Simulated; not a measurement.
# TaH: from a guess to a relaxed structure, part 3 of 3

Where does this trial cell of TaH go when cell and atoms are let free?

DFT PBE, scalar-relativistic, plane waves, PAW. The steps go on from the part before.

### 4 Another rough relaxation

The end of the coarse run is made exact in the group found at a tolerance of 0.06 Å and reduced to its primitive cell.

Contents of input.yaml:

```yaml
crystal:
  lattice:
    - [5.4127758334, 0.0, 0.0]
    - [0.0, 5.4127758334, 0.0]
    - [0.0, 0.0, 3.7037366903]
  atoms:
    - { symbol: Ta, position: [0.3053405967, 0.8053405967, 0.5] }
    - { symbol: Ta, position: [0.6946594033, 0.1946594033, 0.5] }
    - { symbol: Ta, position: [0.1946594033, 0.3053405967, 0.5] }
    - { symbol: Ta, position: [0.8053405967, 0.6946594033, 0.5] }
    - { symbol: H, position: [0.7158154591, 0.2158154591, 0.0] }
    - { symbol: H, position: [0.2841845409, 0.7841845409, 0.0] }
    - { symbol: H, position: [0.7841845409, 0.7158154591, 0.0] }
    - { symbol: H, position: [0.2158154591, 0.2841845409, 0.0] }
basis:
  ecutwfc: 420
kpoints:
  mp_grid: { grid: [4, 4, 6] }
hamiltonian:
  xc: pbe
scf:
  occupations: { method: gaussian, width: 0.1 }
  lower_state_search: "off"
output:
  forces: true
  stress: true
  eigenvalues: true
relax:
  adjacent_minimum: "off"
  f_tol: 0.04
  max_steps: 70
  cell: { stress_tol: 0.4 }
```

Command:

```console
$ dft run input.yaml --threads 1 --pin off --max-ram 2560MiB --backend cpu --events-out ev --progress --plain --runs-dir out
```

Log, cut to the lines that bear on the results:

```text
[...]
relax step  15: F+E_penalty+E_count = -39788.81973015 eV  Δ(F+E_penalty+E_count) = +1.516e-3 eV  max|allowed force component| = 5.108e-3 eV/Å  Δτ_max = 0.0000 Å  P = -0.030 GPa  Ω = 89.827 Å³  stress off target by 4.78e-2 GPa  SCF on the basis re-selected at this cell (its energy is not [...]
SCF converged after 4 iterations
Free energy (F): -39788.819730 eV
[...]
E sigma→0 (E₀):  -39788.809948 eV
[...]
    - { symbol: Ta, position: [0.291705459794031, 0.2082945402059689, 0.5] }
    - { symbol: Ta, position: [0.7082945402059688, 0.7917054597940308, 0.5] }
    - { symbol: H, position: [0.6168539390186489, 0.11685393901864904, -4.98466796779726e-34] }
    - { symbol: H, position: [0.38314606098135084, 0.8831460609813506, -5.3745669831599615e-34] }
    - { symbol: H, position: [0.8831460609813506, 0.6168539390186489, -4.09678641073838e-34] }
    - { symbol: H, position: [0.11685393901864904, 0.38314606098135084, 4.255551400732629e-34] }
```

It took 67 s on 1 thread of Intel Xeon at 2.60GHz (Ice Lake), shared host; peak memory 0.47 GiB.

### 5 Relaxation on the finer mesh

The end of the coarse run is made exact in the group found at a tolerance of 0.06 Å and reduced to its primitive cell.

Contents of input.yaml:

```yaml
crystal:
  lattice:
    - [5.6343347035, 0.0, 0.0]
    - [0.0, 5.6343347035, 0.0]
    - [0.0, 0.0, 2.8295838982]
  atoms:
    - { symbol: Ta, position: [0.2082945402, 0.7082945402, 0.5] }
    - { symbol: Ta, position: [0.7917054598, 0.2917054598, 0.5] }
    - { symbol: Ta, position: [0.2917054598, 0.2082945402, 0.5] }
    - { symbol: Ta, position: [0.7082945402, 0.7917054598, 0.5] }
    - { symbol: H, position: [0.616853939, 0.116853939, 0.0] }
    - { symbol: H, position: [0.383146061, 0.883146061, 0.0] }
    - { symbol: H, position: [0.883146061, 0.616853939, 0.0] }
    - { symbol: H, position: [0.116853939, 0.383146061, 0.0] }
basis:
  ecutwfc: 420
kpoints:
  mp_grid: { grid: [8, 8, 14] }
hamiltonian:
  xc: pbe
scf:
  occupations: { method: gaussian, width: 0.1 }
output:
  forces: true
  stress: true
  eigenvalues: true
relax:
  adjacent_minimum: "off"
  f_tol: 0.01
  max_steps: 80
  cell: { stress_tol: 0.05 }
```

Command:

```console
$ dft run input.yaml --threads 1 --pin off --max-ram 2560MiB --backend cpu --events-out ev --progress --plain --runs-dir out
```

Log:

```text
Warning: RAYON_NUM_THREADS=1 ignored (pool sized by the plan → 1); use --threads N
[... 9 set-up lines as earlier in the session ...]
Crystal: 8 atoms, lattice volume = 89.827 Å³
Basis set: ecut = 420 eV, 1749 PW (Γ), exchange–correlation on 80×80×40 points (8 copies of the dense FFT grid, shifted against one another)
Bands: 36, of which v1, the nominal top of the filled ones, is band 28 counted from 1 (27 counted from 0)
[... 1 set-up line as earlier in the session ...]
Space group: P4/mbm (ITA 127), of the structure as read, at distance tolerance 4.5e-5 Å
k-points: 120 of 896
[... 8 set-up lines as earlier in the session ...]
SCF iter   1: F=—  HF=-39788.680602 eV  |F-HF|=—  |Δ(HF+E_count)|=         —  Δρ=6.54e-3  dr2=3.41e-2  ethr=1.77e-3  ⟨swp⟩=5.3  Hψ=17587  notcnv=0
preconditioner: auto → Kerker (q_TF=auto, 2.522 Å⁻¹)  [metal: Δε(μ)=0.009 eV  Ē_g=5.380 eV  σ=0.100 eV  W_gap=0.05  n_scr=30 (ndim 8)  ℏωp=19.2 eV  f_vac=0.000  D(μ)=3.97/eV (n_scr^D=38)]
SCF iter   2: F=—  HF=-39788.677446 eV  |F-HF|=—  |Δ(HF+E_count)|=   3.16e-3  Δρ=3.94e-3  dr2=1.35e-2  ethr=6.09e-5  ⟨swp⟩=1.0  Hψ=5282  notcnv=0
SCF iter   3: F=—  HF=-39788.675167 eV  |F-HF|=—  |Δ(HF+E_count)|=   2.28e-3  Δρ=5.43e-4  dr2=3.65e-4  ethr=2.42e-5  ⟨swp⟩=2.0  Hψ=5433  notcnv=0
SCF iter   4: F=—  HF=-39788.675109 eV  |F-HF|=—  |Δ(HF+E_count)|=   5.88e-5  Δρ=1.14e-4  dr2=1.64e-5  ethr=6.52e-7  ⟨swp⟩=2.0  Hψ=5353  notcnv=0
SCF iter   5: F=—  HF=-39788.675113 eV  |F-HF|=—  |Δ(HF+E_count)|=   4.77e-6  Δρ=3.37e-5  dr2=1.13e-6  ethr=2.94e-8  ⟨swp⟩=2.0  Hψ=5257  notcnv=0
SCF iter   6: F=-39788.675114 eV  HF=-39788.675114 eV  |F-HF|=9.28e-9  |Δ(HF+E_count)|=   1.93e-7  Δρ=6.28e-6  dr2=3.05e-8  ethr=1.79e-10  ⟨swp⟩=9.5  Hψ=19030  notcnv=0
SCF 1 converged in 6 iterations: F = -39788.675114 eV  dr2 = 3.05e-8
relax step   1: F+E_penalty+E_count = -39788.67511356 eV  Δ(F+E_penalty+E_count) = +0.000e0 eV  max|allowed force component| = 1.023e-1 eV/Å  Δτ_max = 0.0000 Å  P = +0.449 GPa  Ω = 89.827 Å³  (6 SCF iters, dr2 threshold 1.00e-7 eV, accepted)
Crystal: 8 atoms, lattice volume = 91.472 Å³
Basis set: ecut = 420 eV, 1797 PW (Γ), exchange–correlation on 80×80×40 points (8 copies of the dense FFT grid, shifted against one another)
[... 2 set-up lines as earlier in the session ...]
iter 1 solved again at ethr=2.20e-4 eV; its pass at ethr=3.10e-3 eV (dr2=1.23e-1 eV) is discarded
SCF iter   1: F=—  HF=-39788.478024 eV  |F-HF|=—  |Δ(HF+E_count)|=         —  Δρ=1.84e-2  dr2=1.24e-1  ethr=2.20e-4  ⟨swp⟩=1.1  Hψ=22468  notcnv=0
preconditioner: auto → Kerker (q_TF=auto, 2.514 Å⁻¹)  [metal: Δε(μ)=0.005 eV  Ē_g=5.337 eV  σ=0.100 eV  W_gap=0.03  n_scr=30 (ndim 8)  ℏωp=19.0 eV  f_vac=0.000  D(μ)=3.48/eV (n_scr^D=30)]
SCF iter   2: F=—  HF=-39788.471750 eV  |F-HF|=—  |Δ(HF+E_count)|=   6.27e-3  Δρ=1.06e-2  dr2=4.45e-2  ethr=2.20e-4  ⟨swp⟩=1.0  Hψ=4320  notcnv=0
SCF iter   3: F=—  HF=-39788.469242 eV  |F-HF|=—  |Δ(HF+E_count)|=   2.51e-3  Δρ=8.78e-4  dr2=4.68e-4  ethr=7.95e-5  ⟨swp⟩=3.0  Hψ=7356  notcnv=0
SCF iter   4: F=—  HF=-39788.469350 eV  |F-HF|=—  |Δ(HF+E_count)|=   1.07e-4  Δρ=1.64e-4  dr2=1.24e-5  ethr=8.36e-7  ⟨swp⟩=2.1  Hψ=6007  notcnv=0
SCF iter   5: F=-39788.469351 eV  HF=-39788.469351 eV  |F-HF|=6.45e-8  |Δ(HF+E_count)|=   1.24e-6  Δρ=2.45e-5  dr2=4.76e-7  ethr=1.43e-9  ⟨swp⟩=7.7  Hψ=19973  notcnv=0
SCF 2 converged in 5 iterations: F = -39788.469351 eV  dr2 = 4.76e-7
relax step   2: F+E_penalty+E_count = -39788.46935103 eV  Δ(F+E_penalty+E_count) = +2.058e-1 eV  max|allowed force component| = 3.727e-1 eV/Å  Δτ_max = 0.1330 Å  P = -1.656 GPa  Ω = 91.472 Å³  energy of the carried Pulay correction = -1.274e-3 eV  (5 SCF iters, dr2 threshold 8.00e-7 eV, rejected (line search))
Crystal: 8 atoms, lattice volume = 90.347 Å³
Basis set: ecut = 420 eV, 1765 PW (Γ), exchange–correlation on 80×80×40 points (8 copies of the dense FFT grid, shifted against one another)
iter 1 solved again at ethr=1.62e-4 eV; its pass at ethr=3.10e-3 eV (dr2=9.06e-2 eV) is discarded
SCF iter   1: F=—  HF=-39788.692323 eV  |F-HF|=—  |Δ(HF+E_count)|=         —  Δρ=1.56e-2  dr2=8.97e-2  ethr=1.62e-4  ⟨swp⟩=1.0  Hψ=22139  notcnv=0
preconditioner: auto → Kerker (q_TF=auto, 2.519 Å⁻¹)  [metal: Δε(μ)=0.001 eV  Ē_g=5.360 eV  σ=0.100 eV  W_gap=0.01  n_scr=30 (ndim 8)  ℏωp=19.1 eV  f_vac=0.000  D(μ)=3.59/eV (n_scr^D=30)]
SCF iter   2: F=—  HF=-39788.686932 eV  |F-HF|=—  |Δ(HF+E_count)|=   5.39e-3  Δρ=9.02e-3  dr2=3.32e-2  ethr=1.60e-4  ⟨swp⟩=1.0  Hψ=4320  notcnv=0
SCF iter   3: F=—  HF=-39788.683729 eV  |F-HF|=—  |Δ(HF+E_count)|=   3.20e-3  Δρ=7.86e-4  dr2=3.31e-4  ethr=5.94e-5  ⟨swp⟩=2.9  Hψ=7129  notcnv=0
SCF iter   4: F=—  HF=-39788.683727 eV  |F-HF|=—  |Δ(HF+E_count)|=   1.95e-6  Δρ=9.25e-5  dr2=3.39e-6  ethr=5.92e-7  ⟨swp⟩=2.1  Hψ=6085  notcnv=0
SCF iter   5: F=—  HF=-39788.683718 eV  |F-HF|=—  |Δ(HF+E_count)|=   8.74e-6  Δρ=1.91e-5  dr2=2.44e-7  ethr=6.05e-9  ⟨swp⟩=2.2  Hψ=6987  notcnv=0
SCF iter   6: F=—  HF=-39788.683718 eV  |F-HF|=—  |Δ(HF+E_count)|=   6.37e-8  Δρ=2.36e-6  dr2=4.34e-9  ethr=4.36e-10  ⟨swp⟩=2.0  Hψ=4960  notcnv=0
SCF iter   7: F=—  HF=-39788.683718 eV  |F-HF|=—  |Δ(HF+E_count)|=    0.00e0  Δρ=4.25e-7  dr2=1.68e-10  ethr=7.74e-12  ⟨swp⟩=2.1  Hψ=6026  notcnv=0
SCF iter   8: F=-39788.683718 eV  HF=-39788.683718 eV  |F-HF|=2.91e-11  |Δ(HF+E_count)|=  2.18e-11  Δρ=9.88e-8  dr2=1.44e-11  ethr=1.00e-12  ⟨swp⟩=4.5  Hψ=14145  notcnv=0
the search or the solves at the SCF's close seem to have found levels that the self-consistency loop had missed (the run counts 6). By its estimate they hold under 1e-12 electrons; where the run keeps them, the occupations were computed again with them
SCF 3 converged in 8 iterations: F = -39788.683718 eV  dr2 = 1.44e-11
relax step   3: F+E_penalty+E_count = -39788.68371841 eV  Δ(F+E_penalty+E_count) = -8.605e-3 eV  max|allowed force component| = 1.257e-2 eV/Å  Δτ_max = 0.0222 Å  P = -0.177 GPa  Ω = 90.347 Å³  energy of the carried Pulay correction = -4.051e-4 eV  (8 SCF iters, accepted)
Crystal: 8 atoms, lattice volume = 90.182 Å³
iter 1 solved again at ethr=1.99e-7 eV; its pass at ethr=3.10e-3 eV (dr2=1.12e-4 eV) is discarded
SCF iter   1: F=—  HF=-39788.684183 eV  |F-HF|=—  |Δ(HF+E_count)|=         —  Δρ=4.58e-4  dr2=1.40e-4  ethr=1.99e-7  ⟨swp⟩=2.9  Hψ=20378  notcnv=0
preconditioner: auto → Kerker (q_TF=auto, 2.520 Å⁻¹)  [metal: Δε(μ)=0.001 eV  Ē_g=5.374 eV  σ=0.100 eV  W_gap=0.01  n_scr=30 (ndim 8)  ℏωp=19.2 eV  f_vac=0.000  D(μ)=3.75/eV (n_scr^D=38)]
SCF iter   2: F=—  HF=-39788.684152 eV  |F-HF|=—  |Δ(HF+E_count)|=   3.12e-5  Δρ=2.60e-4  dr2=4.75e-5  ethr=1.99e-7  ⟨swp⟩=1.0  Hψ=4322  notcnv=0
SCF iter   3: F=—  HF=-39788.684140 eV  |F-HF|=—  |Δ(HF+E_count)|=   1.15e-5  Δρ=2.85e-5  dr2=6.98e-7  ethr=8.48e-8  ⟨swp⟩=2.3  Hψ=6242  notcnv=0
SCF iter   4: F=-39788.684140 eV  HF=-39788.684140 eV  |F-HF|=5.65e-9  |Δ(HF+E_count)|=   1.15e-7  Δρ=6.09e-6  dr2=2.81e-8  ethr=4.37e-10  ⟨swp⟩=5.5  Hψ=16724  notcnv=0
SCF 4 converged in 4 iterations: F = -39788.684140 eV  dr2 = 2.81e-8
relax step   4: F+E_penalty+E_count = -39788.68414036 eV  Δ(F+E_penalty+E_count) = -4.219e-4 eV  max|allowed force component| = 2.799e-3 eV/Å  Δτ_max = 0.0027 Å  P = +0.070 GPa  Ω = 90.182 Å³  energy of the carried Pulay correction = -2.771e-4 eV  (4 SCF iters, dr2 threshold 2.45e-7 eV, accepted)
Crystal: 8 atoms, lattice volume = 90.232 Å³
iter 1 solved again at ethr=4.42e-9 eV; its pass at ethr=3.10e-3 eV (dr2=2.47e-6 eV) is discarded
SCF iter   1: F=—  HF=-39788.684126 eV  |F-HF|=—  |Δ(HF+E_count)|=         —  Δρ=7.74e-5  dr2=2.51e-6  ethr=4.42e-9  ⟨swp⟩=3.5  Hψ=22947  notcnv=0
preconditioner: auto → Kerker (q_TF=auto, 2.520 Å⁻¹)  [metal: Δε(μ)=0.003 eV  Ē_g=5.372 eV  σ=0.100 eV  W_gap=0.02  n_scr=30 (ndim 8)  ℏωp=19.2 eV  f_vac=0.000  D(μ)=3.74/eV (n_scr^D=38)]
SCF iter   2: F=—  HF=-39788.684118 eV  |F-HF|=—  |Δ(HF+E_count)|=   7.46e-6  Δρ=4.37e-5  dr2=8.45e-7  ethr=4.42e-9  ⟨swp⟩=1.0  Hψ=4320  notcnv=0
SCF iter   3: F=-39788.684118 eV  HF=-39788.684118 eV  |F-HF|=8.66e-10  |Δ(HF+E_count)|=   9.51e-8  Δρ=3.54e-6  dr2=7.81e-9  ethr=2.22e-11  ⟨swp⟩=3.3  Hψ=18552  notcnv=0
SCF 5 converged in 3 iterations: F = -39788.684118 eV  dr2 = 7.81e-9
relax step   5: F+E_penalty+E_count = -39788.68411833 eV  Δ(F+E_penalty+E_count) = +2.203e-5 eV  max|allowed force component| = 2.574e-3 eV/Å  Δτ_max = 0.0006 Å  P = -0.018 GPa  Ω = 90.232 Å³  energy of the carried Pulay correction = -3.159e-4 eV  (3 SCF iters, dr2 threshold 1.24e-8 eV, accepted)
[... 1 set-up line as earlier in the session ...]
iter 1 solved again at ethr=1.01e-8 eV; its pass at ethr=3.10e-3 eV (dr2=5.67e-6 eV) is discarded
SCF iter   1: F=—  HF=-39788.684367 eV  |F-HF|=—  |Δ(HF+E_count)|=         —  Δρ=1.91e-4  dr2=7.18e-7  ethr=1.01e-8  ⟨swp⟩=4.1  Hψ=31297  notcnv=0
SCF iter   2: F=—  HF=-39788.684438 eV  |F-HF|=—  |Δ(HF+E_count)|=   7.11e-5  Δρ=9.72e-5  dr2=1.87e-7  ethr=1.28e-9  ⟨swp⟩=1.0  Hψ=4320  notcnv=0
SCF iter   3: F=—  HF=-39788.684462 eV  |F-HF|=—  |Δ(HF+E_count)|=   2.39e-5  Δρ=7.02e-7  dr2=2.82e-10  ethr=3.35e-10  ⟨swp⟩=1.0  Hψ=4320  notcnv=0
SCF iter   4: F=-39788.684462 eV  HF=-39788.684462 eV  |F-HF|=3.64e-11  |Δ(HF+E_count)|=  1.09e-10  Δρ=1.89e-7  dr2=5.09e-11  ethr=1.00e-12  ⟨swp⟩=6.3  Hψ=17097  notcnv=0
SCF 6 converged in 4 iterations: F = -39788.684462 eV  dr2 = 5.09e-11
relax step   6: F+E_penalty+E_count = -39788.68446165 eV  Δ(F+E_penalty+E_count) = -3.433e-4 eV  max|allowed force component| = 2.583e-3 eV/Å  Δτ_max = 0.0000 Å  P = -0.014 GPa  Ω = 90.232 Å³  stress off target by 1.71e-2 GPa  SCF on the basis re-selected at this cell (its energy is not comparable with the rows above)  (4 SCF iters)
basis re-selected at this cell: Δ(F+E_penalty+E_count) = -3.433e-4 eV, ΔP = +0.004 GPa vs the last step (what re-selecting the basis moved, of the pressure what is left beyond the Pulay correction that the steps carried, after the strain that the cell walked since its last selection, with what the two solves' SCF thresholds leave and, on support functions, any second-order correction that the steps lacked; it is no measure of the basis error at this ecutwfc). This SCF's stress stands 1.71e-2 GPa from its target on what of the cell is left free (relax.cell.stress_tol is 5.00e-2 GPa) and its largest allowed force component is 2.58e-3 eV/Å (relax.f_tol is 1.00e-2 eV/Å): within both
SCF converged after 4 iterations
Free energy (F): -39788.684462 eV
Harris-Foulkes:  -39788.684462 eV  (|F-HF|=3.64e-11)
Internal energy: -39788.665750 eV  (E = F + TS)
E sigma→0 (E₀):  -39788.675106 eV
Entropy (-TS):   -0.018712 eV (-2.339 meV/atom)
Fermi energy:    15.902028 eV
--- Per-component energies (eV) ---
  E_band       = -570.126498
  E_kinetic    = 1518.322449
  E_local      = -2729.315071  (includes V_loc(G=0)·N_el)
  E_nonlocal   = 66.623719
  E_hartree    = 945.213201
  E_xc         = -908.844916
  E_vxc        = -861.686319  (∫ρ·V_xc dr)
  E_paw        = -33588.757806  (= ΣΔE_a)
  E_vpaw       = -454.493867  (= ΣTr[D̂ρ^β])
  E_aug_tail   = -0.003888  (compensation charges beyond the density's cutoff)
  E_ewald      = -5091.903440
  E_smearing   = -0.018712  (= −TS)
  E_closure    = 0.000000  (closes the sum)
  Σ components = -39788.684462   (vs F -39788.684462, Δ=0.00e0)
--- Forces (eV/Å), atoms counted from 1 ---
  atom   1  Ta     0.00124891     0.00124891     0.00000000
  atom   2  Ta    -0.00124891    -0.00124891     0.00000000
  atom   3  Ta    -0.00124891     0.00124891     0.00000000
  atom   4  Ta     0.00124891    -0.00124891     0.00000000
  atom   5  H      0.00258274     0.00258274     0.00000000
  atom   6  H     -0.00258274    -0.00258274     0.00000000
  atom   7  H     -0.00258274     0.00258274     0.00000000
  atom   8  H      0.00258274    -0.00258274     0.00000000
  max |Σ_I F_I| component: 2.91e-17 eV/Å
--- Stress (GPa, compression-positive) ---
       -0.012724       0.000000       0.000000
        0.000000      -0.012724       0.000000
        0.000000       0.000000      -0.017103
  P = ⅓ Tr σ = -0.0142 GPa (-0.142 kbar)
--- Band table (eV; the first three rows and the last of 120) ---
  k-point 0: bands = ["-52.1205", "-52.0633", "-52.0633", "-52.0129", "-19.1945", "-19.0152", "-18.9800", "-18.9800", "-18.3149", "-18.2662", "-18.2317", "-18.2317", "-18.2253", "-18.2253", "-18.1630", "-18.1440", "5.0707", "9.0099", "9.0099", "9.1394", "11.5440", "12.6893", "13.2183", "13.5129", "13.6590", "13.6590", "14.8504", "15.1992", "15.1992", "16.5606", "17.5655", "17.8160", "17.8160", "18.4970", "19.5488", "19.5488"]
  k-point 1: bands = ["-52.1178", "-52.0606", "-52.0606", "-52.0103", "-19.1873", "-19.0098", "-18.9743", "-18.9743", "-18.3623", "-18.2758", "-18.2758", "-18.2620", "-18.2214", "-18.2214", "-18.2049", "-18.1404", "5.2060", "9.0144", "9.1192", "9.1192", "11.6188", "12.7777", "13.4767", "13.5545", "13.7994", "13.7994", "14.6170", "15.0386", "15.0386", "16.6259", "17.5527", "17.5527", "17.6805", "18.5476", "20.0032", "20.0032"]
  k-point 2: bands = ["-52.1101", "-52.0531", "-52.0531", "-52.0030", "-19.1670", "-18.9945", "-18.9583", "-18.9583", "-18.4929", "-18.3977", "-18.3977", "-18.3211", "-18.2505", "-18.2105", "-18.2105", "-18.1304", "5.5980", "8.6795", "9.4055", "9.4055", "11.8305", "12.9992", "13.6739", "14.0541", "14.1892", "14.1892", "14.2372", "14.6352", "14.6352", "16.8145", "17.3018", "17.3018", "17.9448", "18.6842", "19.2677", "19.5732"]
  k-point 119: bands = ["-52.0124", "-52.0124", "-52.0096", "-52.0096", "-19.0867", "-19.0867", "-19.0742", "-19.0742", "-18.6610", "-18.6610", "-18.6257", "-18.6257", "-18.4809", "-18.4809", "-18.3823", "-18.3823", "8.1044", "8.1044", "10.0671", "10.0671", "13.5986", "13.5986", "14.3580", "14.3580", "14.4663", "14.4663", "14.8492", "14.8492", "15.5577", "15.5577", "16.9980", "16.9980", "18.1357", "18.1357", "19.1099", "19.1099"]
--- Relaxed structure (5 steps of the walk, 4 accepted, 1 SCFs on fresh bases) ---
  F+E_penalty+E_count = -39788.68446165 eV   max|allowed force component| = 2.583e-3 eV/Å   (the final SCF, on the basis selected at the relaxed cell)
  cell:  # Å, volume = 90.2321 Å³
    - [5.6279337262099824, 7.57176621520609e-36, 0.0]
    - [7.57176621520609e-36, 5.6279337262099824, 0.0]
    - [0.0, 0.0, 2.848807345553969]
  atoms:
    - { symbol: Ta, position: [0.21068159662791, 0.71068159662791, 0.5] }
    - { symbol: Ta, position: [0.78931840337209, 0.28931840337209, 0.5] }
    - { symbol: Ta, position: [0.28931840337209, 0.21068159662791, 0.5] }
    - { symbol: Ta, position: [0.71068159662791, 0.78931840337209, 0.5] }
    - { symbol: H, position: [0.6166423174025327, 0.11664231740253278, 0.0] }
    - { symbol: H, position: [0.3833576825974672, 0.883357682597467, 0.0] }
    - { symbol: H, position: [0.883357682597467, 0.6166423174025327, 0.0] }
    - { symbol: H, position: [0.11664231740253278, 0.3833576825974672, 0.0] }
```

Wall time 93 s (1 thread of Intel Xeon at 2.60GHz (Ice Lake), shared host); peak memory 0.62 GiB.

Step by step:

```
step  energy from step 1 (eV/cell)  largest force component (eV/Å)  pressure (GPa)  volume (Å³)
   1                        0.0000                          0.1023            0.45        89.83
   2                        0.2058                          0.3727           -1.66        91.47
   3                       -0.0086                          0.0126           -0.18        90.35
   4                       -0.0090                          0.0028            0.07        90.18
   5                       -0.0090                          0.0026           -0.02        90.23
   6                       -0.0093                          0.0026           -0.01        90.23
```

Step 1 is the start. Step 6 repeats the geometry before it on a plane-wave basis chosen anew for that cell, so its energy need not be comparable with the rows above. Step 2 was tried and not accepted.

|  | before | after | change |
| --- | --- | --- | --- |
| a (Å) | 5.634 | 5.628 | -0.1 % |
| b (Å) | 5.634 | 5.628 | -0.1 % |
| c (Å) | 2.830 | 2.849 | +0.7 % |
| volume (Å³/atom) | 11.23 | 11.28 | +0.5 % |
| shortest distance (Å) | 1.862 | 1.857 | -0.3 % |
| space group (0.01 Å) | P4/mbm | P4/mbm | same |

The run keeps the 16 symmetry operations of the start, so it could not have lowered the symmetry.

### 6 Results

The summary covers parts 1 to 3. Changes of volume or cell count from the first structure of part 1.

| quantity | value |
| --- | --- |
| symmetry at the end (tolerance 0.05 Å) | space group P4/mbm (No. 127) |
| conventional cell | a = 5.628 Å, b = 5.628 Å, c = 2.849 Å, α = 90.00°, β = 90.00°, γ = 90.00° |
| volume | 11.28 Å³/atom |
| energy over the elements (uncorrected; H, N, O, F and Cl as molecules) | +0.48 eV/atom |
| gap on the mesh | none (metal) |

The space group P4/mbm (No. 127) is kept, and the volume per atom shrinks by 24.9 % from the first guess. The formation energy is positive, so the separate elements lie lower. No finished test with a distortion of lower symmetry is shown, so the end may be a saddle point. Spin-orbit coupling is left out for Ta.
